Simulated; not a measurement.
# Y2Si2F: from a guess to a relaxed structure, part 2 of 2

The task: take a trial cell of Y2Si2F to zero force and stress.

DFT PBE, scalar-relativistic, plane waves, PAW. Earlier steps stand in the parts before.

**5. Spin check on a coarse mesh**

Input file input.yaml:

```yaml
crystal:
  lattice:
    - [5.2165456732, 0.0, 0.0]
    - [-2.6082728366, 4.517661073, 0.0]
    - [0.0, 0.0, 6.1857058127]
  atoms:
    - { symbol: "Y", position: [0.3333333333, 0.6666666667, 0.5] }
    - { symbol: "Y", position: [0.6666666667, 0.3333333333, 0.5] }
    - { symbol: Si, position: [0.0, 0.0, 0.1901659512] }
    - { symbol: Si, position: [0.0, 0.0, 0.8098340488] }
    - { symbol: F, position: [0.0, 0.0, 0.5], spin: 1.0 }
basis:
  ecutwfc: 420
kpoints:
  mp_grid: { grid: [6, 6, 4] }
hamiltonian:
  xc: pbe
scf:
  occupations: { method: gaussian, width: 0.1 }
  lower_state_search: "off"
output:
  forces: true
  stress: true
  eigenvalues: true
  populations: true
magnetization:
  spin_polarized: true
```

On the command line:

```
> dft run input.yaml --threads 1 --pin off --max-ram 2560MiB --backend cpu --events-out ev --progress --plain --runs-dir out
```

Output, shortened:

```text
[...]
SCF converged after 15 iterations
Magnetization: -0.0000 μB (18.5000 up, 18.5000 down)
Absolute magnetization: 0.0000 μB (∫|ρ↑−ρ↓|, with the PAW one-centre terms)
Spin contamination: 0.0000 ħ² per cell (⟨S²⟩ above its minimum at these occupations)
[...]
        0.000000      -0.001076       0.000000
        0.000000       0.000000      -0.015200
  P = ⅓ Tr σ = -0.0058 GPa (-0.058 kbar)
--- Band table (eV; the first three rows and the last of 42) ---
[... band rows left out ...]
[...]
--- Löwdin populations: 5 sites ---
  site symbol       q [e]    m [muB]
     0      Y     10.6434    -0.0000
     1      Y     10.6434    -0.0000
     2     Si      4.0456     0.0000
     3     Si      4.0456     0.0000
     4      F      7.4139    -0.0000
  spilling = 0.005626 (of n_electrons = 37.000000)
```

It took 6.3 s on 1 thread of AMD EPYC 9R45 (Zen 5), shared host; peak memory 0.48 GiB.

By site:

```
atom  Löwdin electrons
  Y1             10.64
  Y2             10.64
 Si3              4.05
 Si4              4.05
  F5              7.41
```

The Löwdin counts miss 0.21 of the 37 electrons, which the atomic orbitals do not span, so they are no charges.

The same cell is solved with trial moments on F. The largest site moment that stays is 0.00 μB and the cell's total 0.00 μB. The workflow keeps spin only above 0.25 μB on a site, so the next run goes without spin.

**6. Relaxation on the finer mesh**

The end of the coarse run is made exact in the group found at a tolerance of 0.06 Å and reduced to its primitive cell.

Input file input.yaml:

```yaml
crystal:
  lattice:
    - [5.2165456732, 0.0, 0.0]
    - [-2.6082728366, 4.517661073, 0.0]
    - [0.0, 0.0, 6.1857058127]
  atoms:
    - { symbol: "Y", position: [0.3333333333, 0.6666666667, 0.5] }
    - { symbol: "Y", position: [0.6666666667, 0.3333333333, 0.5] }
    - { symbol: Si, position: [0.0, 0.0, 0.1901659512] }
    - { symbol: Si, position: [0.0, 0.0, 0.8098340488] }
    - { symbol: F, position: [0.0, 0.0, 0.5] }
basis:
  ecutwfc: 420
kpoints:
  mp_grid: { grid: [12, 12, 6] }
hamiltonian:
  xc: pbe
scf:
  occupations: { method: gaussian, width: 0.1 }
output:
  forces: true
  stress: true
  eigenvalues: true
  write_density: true
  write_potential: true
  elf: true
  volumetric_format: npy
relax:
  adjacent_minimum: "off"
  f_tol: 0.01
  max_steps: 80
  cell: { stress_tol: 0.05 }
```

On the command line:

```
> dft run input.yaml --threads 1 --pin off --max-ram 2560MiB --backend cpu --events-out ev --progress --plain --runs-dir out
```

Output:

```text
Warning: RAYON_NUM_THREADS=1 ignored (pool sized by the plan → 1); use --threads N
Engine: dft, x86_64-unknown-linux-gnu
Pseudopotentials: kind: paw
Pseudopotential: Y, paw, valence charge 11, recommended cutoff 420 eV (normal), Y.paw
Pseudopotential: Si, paw, valence charge 4, recommended cutoff 420 eV (normal), Si.paw
Pseudopotential: F, paw, valence charge 7, recommended cutoff 420 eV (normal), F.paw
Functional definition: PBE
  parameter kappa = 0.804
  parameter beta = 0.06672455060314922
  exchange = pbe_x(kappa = kappa, mu = beta*pi^2/3)
  correlation = pbe_c(beta = beta)
Crystal: 5 atoms, lattice volume = 145.776 Å³
Basis set: ecut = 420 eV, 2859 PW (Γ), exchange–correlation on 72×72×90 points (8 copies of the dense FFT grid, shifted against one another)
Bands: 24, of which v1, the nominal top of the filled ones, is band 19 counted from 1 (18 counted from 0)
Symmetry: 24 space group operations
Space group: P6/mmm (ITA 191), of the structure as read, at distance tolerance 5.3e-5 Å
k-points: 76 of 864
Non-local potential: Y, projectors of the file, l = 0: 3, l = 1: 2, l = 2: 2, l = 3: 1
Non-local potential: Si, projectors of the file, l = 0: 2, l = 1: 2, l = 2: 2
Non-local potential: F, projectors of the file, l = 0: 2, l = 1: 2, l = 2: 1
PAW form: soft (Blöchl's): semilocal exchange-correlation on the pseudo side does not see the compensation charge
PAW one-centre angular grid: Y, 590 points (default); XC on 64 Gauss nodes
PAW one-centre angular grid: Si, 110 points (default); XC on 64 Gauss nodes
PAW one-centre angular grid: F, 110 points (default); XC on 64 Gauss nodes
Initial density: superposition of atomic densities (neutral atoms: chi_scale 0, normalization atom), corrected by the library's trained network
Initial wavefunctions: pseudopotential atomic-orbital guess
Functional: x = pbe(κ = 0.804, μ = 0.2195149727645171), c = pbe(β = 0.06672455060314922)
SCF iter   1: F=—  HF=-9772.215436 eV  |F-HF|=—  |Δ(HF+E_count)|=         —  Δρ=1.12e-2  dr2=6.76e-1  ethr=1.77e-3  ⟨swp⟩=6.1  Hψ=8402  notcnv=0
preconditioner: auto → LDOS  [metal: Δε(μ)=0.020 eV  Ē_g=5.718 eV  σ=0.100 eV  W_gap=0.11  n_scr=22 (ndim 8)  ℏωp=13.4 eV  f_vac=0.082  D(μ)=4.63/eV (n_scr^D=22)  β→1.0]
SCF iter   2: F=—  HF=-9772.133356 eV  |F-HF|=—  |Δ(HF+E_count)|=   8.21e-2  Δρ=2.76e-3  dr2=1.61e-2  ethr=1.77e-3  ⟨swp⟩=2.0  Hψ=2737  notcnv=0  defer=7
SCF iter   3: F=—  HF=-9772.133090 eV  |F-HF|=—  |Δ(HF+E_count)|=   2.66e-4  Δρ=1.22e-3  dr2=3.41e-3  ethr=4.36e-5  ⟨swp⟩=2.0  Hψ=2221  notcnv=0  defer=22
SCF iter   4: F=—  HF=-9772.132962 eV  |F-HF|=—  |Δ(HF+E_count)|=   1.28e-4  Δρ=2.51e-4  dr2=1.86e-4  ethr=9.23e-6  ⟨swp⟩=2.0  Hψ=2477  notcnv=0  defer=21
SCF iter   5: F=—  HF=-9772.132954 eV  |F-HF|=—  |Δ(HF+E_count)|=   8.44e-6  Δρ=9.17e-5  dr2=9.41e-6  ethr=5.02e-7  ⟨swp⟩=2.2  Hψ=2515  notcnv=0  defer=21
SCF iter   6: F=—  HF=-9772.132901 eV  |F-HF|=—  |Δ(HF+E_count)|=   5.28e-5  Δρ=1.53e-5  dr2=3.39e-7  ethr=2.54e-8  ⟨swp⟩=2.0  Hψ=3079  notcnv=0  defer=23
SCF iter   7: F=-9772.132901 eV  HF=-9772.132901 eV  |F-HF|=4.17e-9  |Δ(HF+E_count)|=   1.20e-7  Δρ=4.03e-6  dr2=1.95e-8  ethr=2.70e-10  ⟨swp⟩=12.1  Hψ=13195  notcnv=0
SCF 1 converged in 7 iterations: F = -9772.132901 eV  dr2 = 1.95e-8
relax step   1: F+E_penalty+E_count = -9772.13290090 eV  Δ(F+E_penalty+E_count) = +0.000e0 eV  max|allowed force component| = 4.347e-2 eV/Å  Δτ_max = 0.0000 Å  P = +0.047 GPa  Ω = 145.776 Å³  (7 SCF iters, dr2 threshold 1.00e-7 eV, accepted)
Crystal: 5 atoms, lattice volume = 146.036 Å³
Basis set: ecut = 420 eV, 2871 PW (Γ), exchange–correlation on 72×72×90 points (8 copies of the dense FFT grid, shifted against one another)
Initial density: handed on by an earlier stage of this run
Initial wavefunctions: those handed on with the density
iter 1 solved again at ethr=4.09e-7 eV; its pass at ethr=3.10e-3 eV (dr2=1.51e-4 eV) is discarded
SCF iter   1: F=—  HF=-9772.132972 eV  |F-HF|=—  |Δ(HF+E_count)|=         —  Δρ=2.58e-4  dr2=1.59e-4  ethr=4.09e-7  ⟨swp⟩=2.2  Hψ=10106  notcnv=0
preconditioner: auto → LDOS  [metal: Δε(μ)=0.001 eV  Ē_g=5.510 eV  σ=0.100 eV  W_gap=0.01  n_scr=22 (ndim 8)  ℏωp=13.4 eV  f_vac=0.058  D(μ)=5.61/eV (n_scr^D=52)  β→1.0]
SCF iter   2: F=—  HF=-9772.132939 eV  |F-HF|=—  |Δ(HF+E_count)|=   3.38e-5  Δρ=1.04e-4  dr2=1.81e-5  ethr=4.09e-7  ⟨swp⟩=2.0  Hψ=2336  notcnv=0
SCF iter   3: F=—  HF=-9772.132881 eV  |F-HF|=—  |Δ(HF+E_count)|=   5.77e-5  Δρ=3.08e-5  dr2=3.11e-6  ethr=4.90e-8  ⟨swp⟩=2.0  Hψ=2449  notcnv=0
SCF iter   4: F=-9772.132880 eV  HF=-9772.132880 eV  |F-HF|=3.58e-8  |Δ(HF+E_count)|=   6.61e-7  Δρ=1.01e-5  dr2=1.11e-7  ethr=3.19e-10  ⟨swp⟩=8.0  Hψ=12764  notcnv=0
SCF 2 converged in 4 iterations: F = -9772.132880 eV  dr2 = 1.11e-7
relax step   2: F+E_penalty+E_count = -9772.13288024 eV  Δ(F+E_penalty+E_count) = +2.066e-5 eV  max|allowed force component| = 2.969e-2 eV/Å  Δτ_max = 0.0011 Å  P = -0.000 GPa  Ω = 146.036 Å³  energy of the carried Pulay correction = -1.402e-4 eV  (4 SCF iters, dr2 threshold 1.18e-7 eV, accepted)
Crystal: 5 atoms, lattice volume = 146.127 Å³
iter 1 solved again at ethr=1.04e-7 eV; its pass at ethr=3.10e-3 eV (dr2=3.83e-5 eV) is discarded
SCF iter   1: F=—  HF=-9772.132958 eV  |F-HF|=—  |Δ(HF+E_count)|=         —  Δρ=1.25e-4  dr2=3.59e-5  ethr=1.04e-7  ⟨swp⟩=2.4  Hψ=10262  notcnv=0
preconditioner: auto → LDOS  [metal: Δε(μ)=0.001 eV  Ē_g=5.508 eV  σ=0.100 eV  W_gap=0.01  n_scr=22 (ndim 8)  ℏωp=13.4 eV  f_vac=0.058  D(μ)=5.62/eV (n_scr^D=52)  β→1.0]
SCF iter   2: F=—  HF=-9772.132893 eV  |F-HF|=—  |Δ(HF+E_count)|=   6.47e-5  Δρ=4.17e-5  dr2=1.78e-6  ethr=9.71e-8  ⟨swp⟩=2.0  Hψ=2301  notcnv=0
SCF iter   3: F=—  HF=-9772.132894 eV  |F-HF|=—  |Δ(HF+E_count)|=   5.74e-7  Δρ=1.13e-5  dr2=3.93e-7  ethr=4.82e-9  ⟨swp⟩=2.0  Hψ=2565  notcnv=0
SCF iter   4: F=-9772.132894 eV  HF=-9772.132894 eV  |F-HF|=4.16e-8  |Δ(HF+E_count)|=   5.27e-8  Δρ=6.33e-6  dr2=5.42e-8  ethr=1.49e-10  ⟨swp⟩=7.4  Hψ=11754  notcnv=0
SCF 3 converged in 4 iterations: F = -9772.132894 eV  dr2 = 5.42e-8
relax step   3: F+E_penalty+E_count = -9772.13289394 eV  Δ(F+E_penalty+E_count) = -1.369e-5 eV  max|allowed force component| = 4.752e-3 eV/Å  Δτ_max = 0.0017 Å  P = -0.009 GPa  Ω = 146.127 Å³  energy of the carried Pulay correction = -1.892e-4 eV  (4 SCF iters, dr2 threshold 5.51e-8 eV, accepted)
Initial wavefunctions: pseudopotential atomic-orbital guess (no wavefunctions were taken with the density)
iter 1 solved again at ethr=8.51e-7 eV; its pass at ethr=3.10e-3 eV (dr2=3.15e-4 eV) is discarded
SCF iter   1: F=—  HF=-9772.133136 eV  |F-HF|=—  |Δ(HF+E_count)|=         —  Δρ=1.42e-5  dr2=1.13e-7  ethr=8.51e-7  ⟨swp⟩=3.3  Hψ=13328  notcnv=0
eigensolver tolerance schedule: the retry pair's looser diagonalisation over-reported the residual by 2773.98 of it (diagonalisation noise at 3.20 of the residual, at the tolerance the schedule requests for it); recorded, not acted on — ethr = c·dr2/N_el stays at c = 1.0e-1
SCF iter   2: F=—  HF=-9772.133080 eV  |F-HF|=—  |Δ(HF+E_count)|=   5.61e-5  Δρ=4.30e-6  dr2=1.82e-8  ethr=3.07e-10  ⟨swp⟩=3.0  Hψ=3731  notcnv=0
SCF iter   3: F=—  HF=-9772.133080 eV  |F-HF|=—  |Δ(HF+E_count)|=   4.60e-9  Δρ=1.25e-6  dr2=1.72e-9  ethr=4.93e-11  ⟨swp⟩=2.0  Hψ=3071  notcnv=0
SCF iter   4: F=—  HF=-9772.133080 eV  |F-HF|=—  |Δ(HF+E_count)|=  8.29e-10  Δρ=3.40e-7  dr2=2.63e-10  ethr=4.64e-12  ⟨swp⟩=2.0  Hψ=2429  notcnv=0
SCF iter   5: F=-9772.133080 eV  HF=-9772.133080 eV  |F-HF|=5.46e-12  |Δ(HF+E_count)|=  1.09e-11  Δρ=1.51e-7  dr2=2.07e-11  ethr=1.00e-12  ⟨swp⟩=7.8  Hψ=9309  notcnv=0
SCF 4 converged in 5 iterations: F = -9772.133080 eV  dr2 = 2.07e-11
relax step   4: F+E_penalty+E_count = -9772.13308031 eV  Δ(F+E_penalty+E_count) = -1.864e-4 eV  max|allowed force component| = 4.697e-3 eV/Å  Δτ_max = 0.0000 Å  P = -0.006 GPa  Ω = 146.127 Å³  stress off target by 3.57e-2 GPa  SCF on the basis re-selected at this cell (its energy is not comparable with the rows above)  (5 SCF iters)
basis re-selected at this cell: Δ(F+E_penalty+E_count) = -1.864e-4 eV, ΔP = +0.003 GPa vs the last step (what re-selecting the basis moved, of the pressure what is left beyond the Pulay correction that the steps carried, after the strain that the cell walked since its last selection, with what the two solves' SCF thresholds leave and, on support functions, any second-order correction that the steps lacked; it is no measure of the basis error at this ecutwfc). This SCF's stress stands 3.57e-2 GPa from its target on what of the cell is left free (relax.cell.stress_tol is 5.00e-2 GPa) and its largest allowed force component is 4.70e-3 eV/Å (relax.f_tol is 1.00e-2 eV/Å): within both
SCF converged after 5 iterations
Free energy (F): -9772.133080 eV
Harris-Foulkes:  -9772.133080 eV  (|F-HF|=5.46e-12)
Internal energy: -9772.104991 eV  (E = F + TS)
E sigma→0 (E₀):  -9772.119036 eV
Entropy (-TS):   -0.028089 eV (-5.618 meV/atom)
Fermi energy:    5.486915 eV
--- Per-component energies (eV) ---
  E_band       = -385.977313
  E_kinetic    = 892.550667
  E_local      = -3002.714858  (includes V_loc(G=0)·N_el)
  E_nonlocal   = 225.540548
  E_hartree    = 1131.412222
  E_xc         = -532.269532
  E_vxc        = -587.823118  (∫ρ·V_xc dr)
  E_paw        = -6875.440554  (= ΣΔE_a)
  E_vpaw       = -176.356925  (= ΣTr[D̂ρ^β])
  E_aug_tail   = 0.002057  (compensation charges beyond the density's cutoff)
  E_ewald      = -1611.185542
  E_smearing   = -0.028089  (= −TS)
  E_closure    = -0.000000  (closes the sum)
  Σ components = -9772.133080   (vs F -9772.133080, Δ=0.00e0)
--- Forces (eV/Å), atoms counted from 1 ---
  atom   1  Y      0.00000000    -0.00000000     0.00000000
  atom   2  Y      0.00000000     0.00000000    -0.00000000
  atom   3  Si     0.00000000    -0.00000000     0.00469748
  atom   4  Si     0.00000000     0.00000000    -0.00469748
  atom   5  F      0.00000000     0.00000000     0.00000000
  max |Σ_I F_I| component: 4.63e-18 eV/Å
--- Stress (GPa, compression-positive) ---
        0.008532       0.000000      -0.000000
       -0.000000       0.008532       0.000000
       -0.000000       0.000000      -0.035715
  P = ⅓ Tr σ = -0.0062 GPa (-0.062 kbar)
--- Band table (eV; the first three rows and the last of 76) ---
  k-point 0: bands = ["-37.8827", "-37.6463", "-20.9796", "-18.2597", "-18.2597", "-17.8295", "-17.5864", "-17.4169", "-17.4169", "-5.0092", "-2.5165", "-2.3862", "-2.3862", "2.7868", "3.1218", "5.1026", "5.1026", "5.9544", "5.9544", "6.0400", "6.0400", "6.1502", "6.7864", "6.7864"]
  k-point 1: bands = ["-37.8827", "-37.6463", "-20.9795", "-18.2597", "-18.2597", "-17.8297", "-17.5864", "-17.4169", "-17.4169", "-5.0770", "-2.3845", "-2.3845", "-2.2919", "1.8693", "3.9470", "4.9805", "4.9805", "5.9212", "5.9212", "6.1136", "6.1136", "6.1882", "6.7985", "6.7985"]
  k-point 2: bands = ["-37.8827", "-37.6463", "-20.9793", "-18.2597", "-18.2597", "-17.8299", "-17.5865", "-17.4169", "-17.4169", "-5.1955", "-2.3811", "-2.3811", "-1.7562", "0.8664", "4.7110", "4.7906", "4.7906", "5.8597", "5.8597", "6.2068", "6.2068", "6.2820", "6.8190", "6.8190"]
  k-point 75: bands = ["-37.7658", "-37.7658", "-21.0101", "-18.3293", "-17.8453", "-17.8453", "-17.7085", "-17.7085", "-17.2829", "-5.2548", "-2.3608", "-2.3608", "-1.2467", "1.0239", "3.6737", "3.6737", "4.7887", "4.7887", "5.1896", "5.2333", "6.3333", "6.3333", "8.1238", "8.1238"]
--- Relaxed structure (3 steps of the walk, 3 accepted, 1 SCFs on fresh bases) ---
  F+E_penalty+E_count = -9772.13308031 eV   max|allowed force component| = 4.697e-3 eV/Å   (the final SCF, on the basis selected at the relaxed cell)
  cell:  # Å, volume = 146.1272 Å³
    - [5.22203676791751, 0.0, 0.0]
    - [-2.611018383958755, 4.522416500512946, 0.0]
    - [0.0, 0.0, 6.18757533228497]
  atoms:
    - { symbol: Y, position: [0.3333333333333332, 0.6666666666666666, 0.5] }
    - { symbol: Y, position: [0.6666666666666667, 0.33333333333333326, 0.5] }
    - { symbol: Si, position: [-3.899028462044776e-36, -3.952260968140103e-36, 0.19061914491836535] }
    - { symbol: Si, position: [-2.550864114884031e-36, 1.820704490940946e-36, 0.8093808550816347] }
    - { symbol: F, position: [-3.0464622769997644e-36, 1.5986673578993674e-36, 0.5] }
```

Run time: 24 s. Hardware: 1 thread of AMD EPYC 9R45 (Zen 5), shared host; peak memory 0.58 GiB.

The steps of the relaxation:

```csv
step,E - E(step 1) (eV/cell),largest force component (eV/Å),pressure (GPa),volume (Å³)
1,0.0000,0.0435,0.05,145.78
2,0.0000,0.0297,0.00,146.04
3,0.0000,0.0048,-0.01,146.13
4,-0.0002,0.0047,-0.01,146.13
```

Step 1 is the start. Step 4 repeats the geometry before it on a plane-wave basis chosen anew for that cell, so its energy need not be comparable with the rows above.

|  | before | after | change |
| --- | --- | --- | --- |
| a (Å) | 5.217 | 5.222 | +0.1 % |
| b (Å) | 5.217 | 5.222 | +0.1 % |
| c (Å) | 6.186 | 6.188 | 0.0 % |
| volume (Å³/atom) | 29.16 | 29.23 | +0.2 % |
| shortest distance (Å) | 1.917 | 1.914 | -0.1 % |
| space group (0.01 Å) | P6/mmm | P6/mmm | same |

The run keeps the 24 symmetry operations of the start, so it could not have lowered the symmetry.

Density in a lattice plane of the grid's cell (edges 5.22 and 6.19 Å, at 0.000 of the third edge), which holds Si and F.

Ten even steps from '0' (0.01 e/Å³) to '9' (13.37 e/Å³):
```
00000000000000000000
00000000000000000000
00000000000000000000
00000000000000000000
00000000000000000000
00000000000000000000
00000000000000000000
11000000000000000001
64100000000000000014
97200000000000000027
64100000000000000014
11000000000000000001
00000000000000000000
00000000000000000000
00000000000000000000
00000000000000000000
00000000000000000000
00000000000000000000
00000000000000000000
00000000000000000000
```
Columns run along the first of these edges and rows up along the second, over one cell in 20 and 20 even steps from the bottom left corner. Atoms in the plane (fractional): Si at (1.00, 0.19), Si at (1.00, 0.81), F at (1.00, 0.50).

ELF in the same plane.

Ten even steps from '0' (0.02) to '9' (0.86):
```
99876421000001246789
77888653100013568887
55699875311135789965
75699986432346899965
33699986544456899963
33467766544456677643
54322344443444432234
88621123322233211268
78962011211121102698
57972011111111102797
78962011211121102698
88621123322233211268
54322344443444432234
33467766544456677643
33699986544456899963
75699986432346899965
55699875311135789965
77888653100013568887
99876421000001246789
99875310000000135789
```
Columns run along the first of these edges and rows up along the second, over one cell in 20 and 20 even steps from the bottom left corner. Atoms in the plane (fractional): Si at (1.00, 0.19), Si at (1.00, 0.81), F at (1.00, 0.50).

Both are smooth fields of the valence electrons: close to the nuclei they are not physical.

Outside the cores ELF peaks at 0.87 beside Si, off the lines to its neighbours, 1.0 Å from Si; 0.84 on the Si–Si line, 1.0 Å from Si; 0.81 in the shell around F, 0.5 Å from F.

**7. Summary of results**

What follows sums up all 2 parts. Changes of volume or cell count from the first structure of part 1.

```
                                                              quantity                                                                       value
                                symmetry at the end (tolerance 0.05 Å)                                                space group P6/mmm (No. 191)
                                                     conventional cell  a = 5.222 Å, b = 5.222 Å, c = 6.188 Å, α = 90.00°, β = 90.00°, γ = 120.00°
                                                                volume                                                               29.23 Å³/atom
energy over the elements (uncorrected; H, N, O, F and Cl as molecules)                                                               +0.49 eV/atom
                                                       gap on the mesh                                                                none (metal)
```

**Reading.** The space group P6/mmm (No. 191) is kept, and the volume per atom grows by 37.3 % from the first guess. With a positive formation energy it can't be a ground state. No finished test with a distortion of lower symmetry is shown, so the end may be a saddle point. A spin-polarised run here lost its starting moments, which speaks against magnetism, though one start doesn't rule it out. Other magnetic orders were not searched.
